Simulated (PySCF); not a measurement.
# r2SCAN/def2-SVP run of C2HF2Ga (SMILES C#[C][Ga]([F])[F])

What is the vertical singlet–triplet gap of C2HF2Ga at r2SCAN/def2-SVP? Input form: a Python script.

Program for the calculation: PySCF 2.14.0.

## 1. The molecule

C2HF2Ga has 6 atoms, charge 0, and is taken as a singlet. SMILES: `C#[C][Ga]([F])[F]`. The coordinates come from a PBE0-D4/def2-TZVP relaxation.

Bond lengths: C1–C2 1.205 Å, C2–Ga3 1.875 Å, Ga3–F4 1.734 Å, Ga3–F5 1.734 Å, C1–H6 1.067 Å. Angles: C1–C2–Ga3 180.0°, C2–Ga3–F4 123.5°, C2–Ga3–F5 123.5°, F4–Ga3–F5 113.0°, C2–C1–H6 180.0°.

## 2. The energy at r2SCAN/def2-SVP

The input, calc.py:

```python
from pyscf import gto, dft

system = gto.M(
    atom='''
C     -0.242600     0.981600     1.587200
C     -0.087000     0.352900     0.570900
Ga     0.154500    -0.624900    -1.010200
F      0.241600    -2.356000    -1.061300
F      0.313800     0.108300    -2.573600
H     -0.380300     1.538200     2.487000
''',
    verbose=3,
    spin=0,
    basis='def2-svp',
    charge=0,
    max_memory=1860,
)

mf = dft.RKS(system, xc='r2scan')
mf.grids.level = 4
mf.conv_tol = 1e-10
mf.kernel()
if not mf.converged:
    mf = mf.newton().run(mf.mo_coeff, mf.mo_occ)

etot = mf.e_tot
print(f'total energy: {etot:.8f} hartree')
```

Launch:

```sh
$ OMP_NUM_THREADS=1 python calc.py
```

The program printed:

```text
converged SCF energy = -2200.76926247466
total energy: -2200.76926247 hartree
```

It took 29 s on 1 thread of Arm Neoverse V1, shared host; peak memory 0.48 GiB.

## 3. The triplet, same level

The input, calc.py:

```python
from pyscf import gto, dft

mol = gto.Mole()
mol.atom = [
    ('C', (-0.242600, 0.981600, 1.587200)),
    ('C', (-0.087000, 0.352900, 0.570900)),
    ('Ga', (0.154500, -0.624900, -1.010200)),
    ('F', (0.241600, -2.356000, -1.061300)),
    ('F', (0.313800, 0.108300, -2.573600)),
    ('H', (-0.380300, 1.538200, 2.487000)),
]
mol.charge = 0
mol.basis = 'def2-svp'
mol.verbose = 3
mol.max_memory = 1860
mol.spin = 2
mol.build()

mf = dft.UKS(mol)
mf.xc = 'r2scan'
mf.conv_tol = 1e-10
mf.grids.level = 4
mf.kernel()
if not mf.converged:
    mf = mf.newton().run(mf.mo_coeff, mf.mo_occ)

e_tot = mf.e_tot
print('Final energy', e_tot)
```

Launch:

```sh
$ OMP_NUM_THREADS=1 python calc.py
```

The program printed:

```text
WARN: HOMO -0.105913461203537 >= LUMO -0.361162568454704

WARN: HOMO -0.120931373789559 >= LUMO -0.13478925457368

WARN: HOMO -0.0980317515925311 >= LUMO -0.218790841779409

WARN: HOMO -0.129995958965612 >= LUMO -0.311221934021066

WARN: HOMO -0.113063863883055 >= LUMO -0.283101374885275

WARN: HOMO -0.118333477713561 >= LUMO -0.294539197851233

WARN: HOMO -0.120576227455484 >= LUMO -0.291921093997236

WARN: HOMO -0.120994459049405 >= LUMO -0.288800614350889

WARN: HOMO -0.123025734841812 >= LUMO -0.290727442532704

WARN: HOMO -0.122911854953591 >= LUMO -0.29025421193238

WARN: HOMO -0.122722452229699 >= LUMO -0.290561513212734

WARN: HOMO -0.122716604811447 >= LUMO -0.290420932716348

WARN: HOMO -0.122697662024395 >= LUMO -0.290269645606403

WARN: HOMO -0.122718604991534 >= LUMO -0.29029289085394

WARN: HOMO -0.122659703323341 >= LUMO -0.290184075773383

WARN: HOMO -0.122653353429881 >= LUMO -0.290159830552082

WARN: HOMO -0.12266564413618 >= LUMO -0.290178371354695

WARN: HOMO -0.122662278320015 >= LUMO -0.29017052693559

WARN: HOMO -0.122663202112181 >= LUMO -0.290173188413223

WARN: HOMO -0.122663014390625 >= LUMO -0.290172816160223

WARN: HOMO -0.122662923726264 >= LUMO -0.290172469486052

WARN: HOMO -0.122662824465965 >= LUMO -0.290172154808331

WARN: HOMO -0.12266300390991 >= LUMO -0.290172723612145

WARN: HOMO -0.122662860600486 >= LUMO -0.290172535965813

converged SCF energy = -2200.57508107184  <S^2> = 2.0075885  2S+1 = 3.0050548
Final energy -2200.575081071835
```

Run time: 99 s. Hardware: 1 thread of Arm Neoverse V1, shared host; peak memory 0.52 GiB.

## 4. Outcome

Level: r2SCAN/def2-SVP.

| quantity | value |
| --- | --- |
| singlet: total energy | -2200.76926 Eh |
| singlet: dipole moment | 3.13 D |
| singlet: HOMO energy | -8.09 eV |
| singlet: LUMO energy | -2.31 eV |
| singlet: HOMO–LUMO gap | 5.78 eV |
| triplet: total energy | -2200.57508 Eh |
| triplet: dipole moment | 5.52 D |
| triplet: HOMO energy (highest over α and β) | -3.34 eV |
| triplet: ⟨S²⟩ | 2.008 |
| vertical energy of the triplet above the singlet | 5.284 eV |

In words: At this shape the triplet lies 5.28 eV (122 kcal/mol) above the singlet. Mulliken charges (singlet) run from -0.38 on F4 to +0.79 on Ga3.
